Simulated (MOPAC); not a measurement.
# GeSi3H10O2 (SMILES O[SiH]([SiH3])[O][GeH2][SiH3]) at PM7 (COSMO dmso), part 2 of 2

MOPAC 23.2.5. The steps go on from the part before.

**3. The doublet cation**

Contents of mol.xyz:

```xyz
16
GeH10O2Si3 energy
O      1.019090    -1.488720    -2.391690
Si     0.455960    -1.054920    -0.930110
Si     2.137000    -1.512370     0.556190
O      0.117070     0.537780    -1.004810
Ge    -0.411510     1.824960     0.072980
Si    -2.462810     1.190800     1.010240
H      0.658020    -1.103050    -3.186670
H     -0.851890    -1.707050    -0.719580
H      1.917920    -0.828250     1.844400
H      3.485840    -1.115010     0.132220
H      2.209740    -2.943080     0.872890
H     -0.341260     2.993160    -0.898840
H      0.790630     2.025950     0.990300
H     -3.463730     0.960210    -0.035010
H     -2.308910    -0.035380     1.798290
H     -2.951160     2.254980     1.889200
```

Contents of run.mop:

```
EPS=46.8 1SCF DOUBLET PL MULLIK UHF CHARGE=1 PM7 AUX(PRECISION=9) THREADS=1
GeH10O2Si3 energy

O   1.01909 1 -1.48872 1 -2.39169 1
Si  0.45596 1 -1.05492 1 -0.93011 1
Si  2.13700 1 -1.51237 1  0.55619 1
O   0.11707 1  0.53778 1 -1.00481 1
Ge -0.41151 1  1.82496 1  0.07298 1
Si -2.46281 1  1.19080 1  1.01024 1
H   0.65802 1 -1.10305 1 -3.18667 1
H  -0.85189 1 -1.70705 1 -0.71958 1
H   1.91792 1 -0.82825 1  1.84440 1
H   3.48584 1 -1.11501 1  0.13222 1
H   2.20974 1 -2.94308 1  0.87289 1
H  -0.34126 1  2.99316 1 -0.89884 1
H   0.79063 1  2.02595 1  0.99030 1
H  -3.46373 1  0.96021 1 -0.03501 1
H  -2.30891 1 -0.03538 1  1.79829 1
H  -2.95116 1  2.25498 1  1.88920 1
```

Started as:

```bash
$ obabel mol.xyz -omop -xk "EPS=46.8 1SCF DOUBLET PL MULLIK UHF CHARGE=1 PM7 AUX(PRECISION=9) THREADS=1" -O run.mop
$ mopac run.mop
```

run.out:

```text
MOPAC v23.2.5
PM7 CALCULATION RESULTS

 *  PM7        - The PM7 Hamiltonian to be used
 *  DOUBLET    - SPIN STATE DEFINED AS A DOUBLET
 *  UHF        - UNRESTRICTED HARTREE-FOCK CALCULATION
 *
 *
 *
 *                 CHARGE ON SYSTEM = +1
 *
 *
 *
 *  EPS=46.8   - USE COSMO IMPLICIT SOLVATION MODEL
 *  1SCF       - DO 1 SCF AND THEN STOP
 *  THREADS=1  - MULTI-THREADING NOT USED
 *  AUX        - OUTPUT AUXILIARY INFORMATION
 *  MULLIK     - THE MULLIKEN ANALYSIS TO BE PERFORMED
 *  PL         - MONITOR CONVERGENCE IN DENSITY MATRIX
EPS=46.8 1SCF DOUBLET PL MULLIK UHF CHARGE=1 PM7 AUX(PRECISION=9) THREADS=1
 GeH10O2Si3 energy

   ATOM   CHEMICAL          X               Y               Z
  NUMBER   SYMBOL      (ANGSTROMS)     (ANGSTROMS)     (ANGSTROMS)

     1       O          1.01909000  *  -1.48872000  *  -2.39169000  *
     2      Si          0.45596000  *  -1.05492000  *  -0.93011000  *
     3      Si          2.13700000  *  -1.51237000  *   0.55619000  *
     4       O          0.11707000  *   0.53778000  *  -1.00481000  *
     5      Ge         -0.41151000  *   1.82496000  *   0.07298000  *
     6      Si         -2.46281000  *   1.19080000  *   1.01024000  *
     7       H          0.65802000  *  -1.10305000  *  -3.18667000  *
     8       H         -0.85189000  *  -1.70705000  *  -0.71958000  *
     9       H          1.91792000  *  -0.82825000  *   1.84440000  *
    10       H          3.48584000  *  -1.11501000  *   0.13222000  *
    11       H          2.20974000  *  -2.94308000  *   0.87289000  *
    12       H         -0.34126000  *   2.99316000  *  -0.89884000  *
    13       H          0.79063000  *   2.02595000  *   0.99030000  *
    14       H         -3.46373000  *   0.96021000  *  -0.03501000  *
    15       H         -2.30891000  *  -0.03538000  *   1.79829000  *
    16       H         -2.95116000  *   2.25498000  *   1.88920000  *

          CARTESIAN COORDINATES

    NO.       ATOM           X           Y           Z

     1         O          1.0191     -1.4887     -2.3917
     2        Si          0.4560     -1.0549     -0.9301
     3        Si          2.1370     -1.5124      0.5562
     4         O          0.1171      0.5378     -1.0048
     5        Ge         -0.4115      1.8250      0.0730
     6        Si         -2.4628      1.1908      1.0102
     7         H          0.6580     -1.1031     -3.1867
     8         H         -0.8519     -1.7071     -0.7196
     9         H          1.9179     -0.8283      1.8444
    10         H          3.4858     -1.1150      0.1322
    11         H          2.2097     -2.9431      0.8729
    12         H         -0.3413      2.9932     -0.8988
    13         H          0.7906      2.0259      0.9903
    14         H         -3.4637      0.9602     -0.0350
    15         H         -2.3089     -0.0354      1.7983
    16         H         -2.9512      2.2550      1.8892

           Empirical Formula: H10 O2 Si3 Ge  =    16 atoms

      MOLECULAR POINT GROUP   :   C1

 DOUBLET STATE CALCULATION

          UHF CALCULATION, NO. OF ALPHA ELECTRONS =   19
                           NO. OF BETA  ELECTRONS =   18
 ITERATION   1 PLS= 0.100E+01 0.000E+00 ENERGY     5203.586747 DELTAE 5103.5867468
 ITERATION   2 PLS= 0.294E+00 0.293E+00 ENERGY      191.453487 DELTAE-5012.1332600
 ITERATION   3 PLS= 0.417E-01 0.404E-01 ENERGY      122.972795 DELTAE  -68.4806916
 ITERATION   4 PLS= 0.275E-01 0.263E-01 ENERGY       67.986489 DELTAE  -54.9863065
 ITERATION   5 PLS= 0.211E-01 0.658E-01 ENERGY       78.382349 DELTAE   10.3958607
 ITERATION   6 PLS= 0.130E-01 0.583E-01 ENERGY       75.971539 DELTAE   -2.4108106
 ITERATION   7 PLS= 0.736E-02 0.124E-01 ENERGY       76.007097 DELTAE    0.0355584
 ITERATION   8 PLS= 0.607E-02 0.525E-01 ENERGY       75.444614 DELTAE   -0.5624836
 ITERATION   9 PLS= 0.564E-02 0.149E-01 ENERGY       75.212244 DELTAE   -0.2323699
 ITERATION  10 PLS= 0.138E-02 0.262E-01 ENERGY       73.415148 DELTAE   -1.7970955
 ITERATION  11 PLS= 0.543E-02 0.490E-02 ENERGY       74.159265 DELTAE    0.7441169
 ITERATION  12 PLS= 0.230E-02 0.127E-01 ENERGY       74.007562 DELTAE   -0.1517034
 ITERATION  13 PLS= 0.122E-02 0.773E-02 ENERGY       73.531869 DELTAE   -0.4756924
 ITERATION  14 PLS= 0.207E-02 0.582E-02 ENERGY       73.657941 DELTAE    0.1260717
 ITERATION  15 PLS= 0.110E-02 0.432E-02 ENERGY       73.588218 DELTAE   -0.0697235
 ITERATION  16 PLS= 0.111E-02 0.407E-02 ENERGY       72.294904 DELTAE   -1.2933132
 ITERATION  17 PLS= 0.225E-02 0.474E-02 ENERGY       73.270229 DELTAE    0.9753246
 ITERATION  18 PLS= 0.997E-03 0.213E-02 ENERGY       73.249277 DELTAE   -0.0209515
 ITERATION  19 PLS= 0.755E-03 0.189E-02 ENERGY       73.153513 DELTAE   -0.0957643
 ITERATION  20 PLS= 0.704E-03 0.157E-02 ENERGY       73.192191 DELTAE    0.0386776
 ITERATION  21 PLS= 0.439E-03 0.152E-02 ENERGY       73.182698 DELTAE   -0.0094929
 ITERATION  22 PLS= 0.404E-03 0.133E-02 ENERGY       73.039171 DELTAE   -0.1435266
 ITERATION  23 PLS= 0.569E-03 0.648E-03 ENERGY       73.141339 DELTAE    0.1021678
 ITERATION  24 PLS= 0.303E-03 0.838E-03 ENERGY       73.138388 DELTAE   -0.0029515
 ITERATION  25 PLS= 0.250E-03 0.765E-03 ENERGY       73.095406 DELTAE   -0.0429817
 ITERATION  26 PLS= 0.273E-03 0.459E-03 ENERGY       73.125864 DELTAE    0.0304586
 ITERATION  27 PLS= 0.105E-03 0.493E-03 ENERGY       73.124993 DELTAE   -0.0008716
 ITERATION  28 PLS= 0.128E-03 0.396E-03 ENERGY       73.117181 DELTAE   -0.0078119
 ITERATION  29 PLS= 0.119E-03 0.278E-03 ENERGY       73.121855 DELTAE    0.0046743
 ITERATION  30 PLS= 0.986E-04 0.277E-03 ENERGY       73.121517 DELTAE   -0.0003381
 ITERATION  31 PLS= 0.755E-04 0.264E-03 ENERGY       73.113088 DELTAE   -0.0084295
 ITERATION  32 PLS= 0.168E-03 0.135E-03 ENERGY       73.119818 DELTAE    0.0067307
 ITERATION  33 PLS= 0.531E-04 0.163E-03 ENERGY       73.119747 DELTAE   -0.0000711
 ITERATION  34 PLS= 0.566E-04 0.999E-04 ENERGY       73.119551 DELTAE   -0.0001960
 ITERATION   1 PLS= 0.305E-04 0.118E-03 ENERGY       25.083679 DELTAE  -74.9163205
 ITERATION   2 PLS= 0.974E-02 0.178E-01 ENERGY       23.810557 DELTAE   -1.2731228
 ITERATION   3 PLS= 0.444E-02 0.141E-01 ENERGY       23.311382 DELTAE   -0.4991749
 ITERATION   4 PLS= 0.245E-02 0.141E-01 ENERGY       18.605085 DELTAE   -4.7062964
 ITERATION   5 PLS= 0.444E-02 0.192E-01 ENERGY       21.490574 DELTAE    2.8854888
 ITERATION   6 PLS= 0.217E-02 0.152E-01 ENERGY       21.178787 DELTAE   -0.3117874
 ITERATION   7 PLS= 0.190E-02 0.159E-01 ENERGY        5.887101 DELTAE  -15.2916862
 ITERATION   8 PLS= 0.737E-02 0.306E-01 ENERGY       19.400055 DELTAE   13.5129545
 ITERATION   9 PLS= 0.177E-02 0.888E-02 ENERGY       19.238411 DELTAE   -0.1616438
 ITERATION  10 PLS= 0.215E-02 0.377E-02 ENERGY       19.121887 DELTAE   -0.1165244
 ITERATION  11 PLS= 0.156E-02 0.357E-02 ENERGY       19.123422 DELTAE    0.0015353
 ITERATION  12 PLS= 0.167E-02 0.304E-02 ENERGY       19.098571 DELTAE   -0.0248514
 ITERATION  13 PLS= 0.146E-02 0.286E-02 ENERGY       19.055974 DELTAE   -0.0425964
 ITERATION  14 PLS= 0.116E-02 0.378E-02 ENERGY       19.055619 DELTAE   -0.0003552
 ITERATION  15 PLS= 0.259E-03 0.238E-02 ENERGY       19.040297 DELTAE   -0.0153227
 ITERATION  16 PLS= 0.391E-03 0.220E-02 ENERGY       18.705714 DELTAE   -0.3345826
 ITERATION  17 PLS= 0.256E-02 0.150E-02 ENERGY       18.974658 DELTAE    0.2689443
 ITERATION  18 PLS= 0.130E-02 0.886E-03 ENERGY       18.971412 DELTAE   -0.0032459
 ITERATION  19 PLS= 0.100E-02 0.837E-03 ENERGY       18.951430 DELTAE   -0.0199826
 ITERATION  20 PLS= 0.244E-03 0.677E-03 ENERGY       18.963243 DELTAE    0.0118129
 ITERATION  21 PLS= 0.268E-03 0.570E-03 ENERGY       18.962468 DELTAE   -0.0007748
 ITERATION  22 PLS= 0.237E-03 0.524E-03 ENERGY       18.928707 DELTAE   -0.0337607
 ITERATION  23 PLS= 0.517E-03 0.224E-03 ENERGY       18.958489 DELTAE    0.0297823
 ITERATION  24 PLS= 0.234E-03 0.909E-04 ENERGY       18.958412 DELTAE   -0.0000770
 ITERATION  25 PLS= 0.164E-03 0.560E-04 ENERGY       18.958266 DELTAE   -0.0001462

 -------------------------------------------------------------------------------
 EPS=46.8 1SCF DOUBLET PL MULLIK UHF CHARGE=1 PM7 AUX(PRECISION=9) THREADS=1
 GeH10O2Si3 energy

     1SCF WAS SPECIFIED, SO BFGS WAS NOT USED
     SCF FIELD WAS ACHIEVED

                              PM7 CALCULATION

          FINAL HEAT OF FORMATION =         18.95833 KCAL/MOL =      79.32165 KJ/MOL
          VAN DER WAALS AREA      =        201.13 SQUARE ANGSTROMS

          DIELECTRIC ENERGY       =         -2.70972 EV
          COSMO AREA              =        201.13 SQUARE ANGSTROMS
          COSMO VOLUME            =        218.59 CUBIC ANGSTROMS

          IONIZATION POTENTIAL    =         10.568362 EV
          ALPHA SOMO LUMO (EV)    =        -10.675 -1.246
          BETA  SOMO LUMO (EV)    =        -10.568 -4.977
          NO. OF ALPHA ELECTRONS  =         19
          NO. OF BETA  ELECTRONS  =         18
          MOLECULAR WEIGHT        =        198.9243         POINT GROUP:  C1

          MOLECULAR DIMENSIONS (Angstroms)

            Atom       Atom       Distance
            H    16    H    10     7.47521
            H     9    H     7     5.18898
            H    11    H    12     4.48642

          SCF CALCULATIONS        =          2

          WALL-CLOCK TIME         =      0.098 SECONDS
          COMPUTATION TIME        =      0.098 SECONDS

   ATOM   CHEMICAL          X               Y               Z
  NUMBER   SYMBOL      (ANGSTROMS)     (ANGSTROMS)     (ANGSTROMS)

     1       O          1.01909000  *  -1.48872000  *  -2.39169000  *
     2      Si          0.45596000  *  -1.05492000  *  -0.93011000  *
     3      Si          2.13700000  *  -1.51237000  *   0.55619000  *
     4       O          0.11707000  *   0.53778000  *  -1.00481000  *
     5      Ge         -0.41151000  *   1.82496000  *   0.07298000  *
     6      Si         -2.46281000  *   1.19080000  *   1.01024000  *
     7       H          0.65802000  *  -1.10305000  *  -3.18667000  *
     8       H         -0.85189000  *  -1.70705000  *  -0.71958000  *
     9       H          1.91792000  *  -0.82825000  *   1.84440000  *
    10       H          3.48584000  *  -1.11501000  *   0.13222000  *
    11       H          2.20974000  *  -2.94308000  *   0.87289000  *
    12       H         -0.34126000  *   2.99316000  *  -0.89884000  *
    13       H          0.79063000  *   2.02595000  *   0.99030000  *
    14       H         -3.46373000  *   0.96021000  *  -0.03501000  *
    15       H         -2.30891000  *  -0.03538000  *   1.79829000  *
    16       H         -2.95116000  *   2.25498000  *   1.88920000  *

                             CARTESIAN COORDINATES

   1    O        1.019090000    -1.488720000    -2.391690000
   2   Si        0.455960000    -1.054920000    -0.930110000
   3   Si        2.137000000    -1.512370000     0.556190000
   4    O        0.117070000     0.537780000    -1.004810000
   5   Ge       -0.411510000     1.824960000     0.072980000
   6   Si       -2.462810000     1.190800000     1.010240000
   7    H        0.658020000    -1.103050000    -3.186670000
   8    H       -0.851890000    -1.707050000    -0.719580000
   9    H        1.917920000    -0.828250000     1.844400000
  10    H        3.485840000    -1.115010000     0.132220000
  11    H        2.209740000    -2.943080000     0.872890000
  12    H       -0.341260000     2.993160000    -0.898840000
  13    H        0.790630000     2.025950000     0.990300000
  14    H       -3.463730000     0.960210000    -0.035010000
  15    H       -2.308910000    -0.035380000     1.798290000
  16    H       -2.951160000     2.254980000     1.889200000

           Empirical Formula: H10 O2 Si3 Ge  =    16 atoms

      MOLECULAR POINT GROUP   :   C1

          ALPHA EIGENVALUES
 -29.91682 -29.43391 -21.01186 -19.95898 -18.70702 -17.62347 -16.03008 -15.52817
 -14.86582 -14.08129 -13.43928 -13.41362 -12.93671 -12.91485 -12.56021 -12.53879
 -11.31075 -10.97723 -10.67456  -1.24574  -1.05395   0.28307   0.52587   1.17702
   1.60033   1.66787   1.67626   2.34594   2.38751   2.65592   5.04018   6.35973
   6.43166   8.16814  19.10038  19.19581  19.60980  19.66112  19.76402  20.08281
  20.16107  20.48318  20.62547  20.73350  23.45855  24.18108  24.44985  24.89586
  25.70738

           BETA EIGENVALUES
 -29.86375 -28.63295 -20.52365 -19.91614 -18.41203 -17.61754 -15.70099 -15.20121
 -14.67820 -13.46688 -13.39001 -13.28293 -12.88658 -12.69672 -12.54053 -12.47144
 -10.99657 -10.56836  -4.97689  -0.85803  -0.24712   0.30794   0.58399   1.46819
   1.67326   1.73581   1.76147   2.38403   2.39877   2.87796   5.06638   6.43762
   6.46040   8.17549  19.16920  19.26503  19.61293  19.68163  19.88531  20.11128
  20.18795  20.48420  20.63079  20.73602  23.47230  24.18396  24.44995  24.89839
  25.72023

              NET ATOMIC CHARGES AND DIPOLE CONTRIBUTIONS

  ATOM NO.   TYPE          CHARGE      No. of ELECS.   s-Pop       p-Pop       d-Pop
    1          O          -0.714786        6.7148     1.72089     4.99390
    2         Si           0.396755        3.6032     0.87781     2.43991     0.28553
    3         Si           0.020089        3.9799     0.91339     2.97259     0.09394
    4          O          -0.712674        6.7127     1.69341     5.01927
    5         Ge           0.507193        3.4928     1.19164     2.30117
    6         Si           0.176116        3.8239     0.96557     2.75762     0.10069
    7          H           0.409694        0.5903     0.59031
    8          H           0.108886        0.8911     0.89111
    9          H           0.040759        0.9592     0.95924
   10          H           0.044138        0.9559     0.95586
   11          H           0.043737        0.9563     0.95626
   12          H           0.204459        0.7955     0.79554
   13          H           0.192467        0.8075     0.80753
   14          H           0.096644        0.9034     0.90336
   15          H           0.090682        0.9093     0.90932
   16          H           0.095842        0.9042     0.90416
 DIPOLE           X         Y         Z       TOTAL
 POINT-CHG.    -6.844     6.858     7.246    12.099
 HYBRID         0.543     0.628    -2.558     2.690
 SUM           -6.301     7.486     4.688    10.850

          ATOMIC ORBITAL ELECTRON POPULATIONS

     Atom    s        px        py        pz      x^2-y^2     xz        z^2       yz        xy
    1  O   1.72089   1.79412   1.78046   1.41932
    2 Si   0.87781   1.10374   0.61136   0.72481   0.05776   0.05258   0.05862   0.06242   0.05415
    3 Si   0.91339   0.97086   1.02442   0.97731   0.03045   0.01638   0.02081   0.01820   0.00810
    4  O   1.69341   1.73037   1.50442   1.78448
    5 Ge   1.19164   0.76224   0.66905   0.86989
    6 Si   0.96557   0.69710   1.05095   1.00958   0.02545   0.02915   0.00526   0.02890   0.01194
    7  H   0.59031
    8  H   0.89111
    9  H   0.95924
   10  H   0.95586
   11  H   0.95626
   12  H   0.79554
   13  H   0.80753
   14  H   0.90336
   15  H   0.90932
   16  H   0.90416

                    (SZ)    =    0.500000
                    (S**2)  =    0.755863

          ATOMIC ORBITAL SPIN POPULATIONS

    Atom   Total    s     px     py     pz   x^2-y^2  xz     z^2    yz     xy
         Atomic
    1  O  0.0004 -0.000  0.001 -0.001  0.000
    2 Si -0.0174 -0.003 -0.005 -0.010 -0.000 -0.000  0.000 -0.000 -0.000  0.001
    3 Si  0.0090  0.001  0.004  0.000  0.005 -0.000 -0.000 -0.000 -0.000 -0.000
    4  O  0.2150  0.013  0.156  0.030  0.016
    5 Ge  0.2402 -0.013  0.224  0.033 -0.004
    6 Si  0.3785  0.009  0.289  0.025  0.054  0.000  0.000  0.000  0.000  0.000
    7  H -0.0003 -0.000
    8  H  0.0087  0.009
    9  H -0.0001 -0.000
   10  H -0.0001 -0.000
   11  H -0.0002 -0.000
   12  H  0.0506  0.051
   13  H  0.0833  0.083
   14  H  0.0121  0.012
   15  H  0.0117  0.012
   16  H  0.0087  0.009

           MULLIKEN POPULATION ANALYSIS

        MULLIKEN POPULATIONS AND CHARGES

      NO.  ATOM   POPULATION      CHARGE
        1    O     6.867011     -0.867011
        2   Si     3.319417      0.680583
        3   Si     3.725205      0.274795
        4    O     6.847959     -0.847959
        5   Ge     3.708997      0.291003
        6   Si     3.619448      0.380552
        7    H     0.582535      0.417465
        8    H     0.927398      0.072602
        9    H     1.029781     -0.029781
       10    H     1.027729     -0.027729
       11    H     1.028069     -0.028069
       12    H     0.733085      0.266915
       13    H     0.760458      0.239542
       14    H     0.937806      0.062194
       15    H     0.946359      0.053641
       16    H     0.938744      0.061256

 *                    *
 * JOB ENDED NORMALLY *
 *                    *

 TOTAL JOB TIME:             0.11 SECONDS

 == MOPAC DONE ==
```

Wall time 0.12 s (1 thread of Arm Neoverse N1, shared host).

**4. Summary of results**

The summary covers parts 1 to 2.

At PM7 (COSMO dmso):

| quantity | value |
| --- | --- |
| singlet GeSi3H10O2: dipole moment | 4.55 D |
| singlet GeSi3H10O2: HOMO energy | -9.85 eV |
| singlet GeSi3H10O2: LUMO energy | -0.56 eV |
| singlet GeSi3H10O2: HOMO–LUMO gap | 9.29 eV |
| singlet GeSi3H10O2: heat of formation | -152.5 kcal/mol |
| doublet cation: HOMO energy (over α and β) | -10.57 eV |
| doublet cation: LUMO energy (over α and β) | -4.98 eV |
| doublet cation: heat of formation | 19.0 kcal/mol |
| doublet cation: ⟨S²⟩ | 0.756 |
| vertical ionisation energy (to the doublet cation) | 7.434 eV |

In words: Removing an electron at fixed nuclei costs 7.43 eV (171 kcal/mol). The continuum is in equilibrium with both charges, so this lies below a true vertical value in solution, where the slow polarisation stays frozen. Mulliken charges (singlet GeSi3H10O2) run from -0.96 on O4 to +0.70 on Si2. Mulliken charges (doublet cation) run from -0.87 on O1 to +0.68 on Si2.
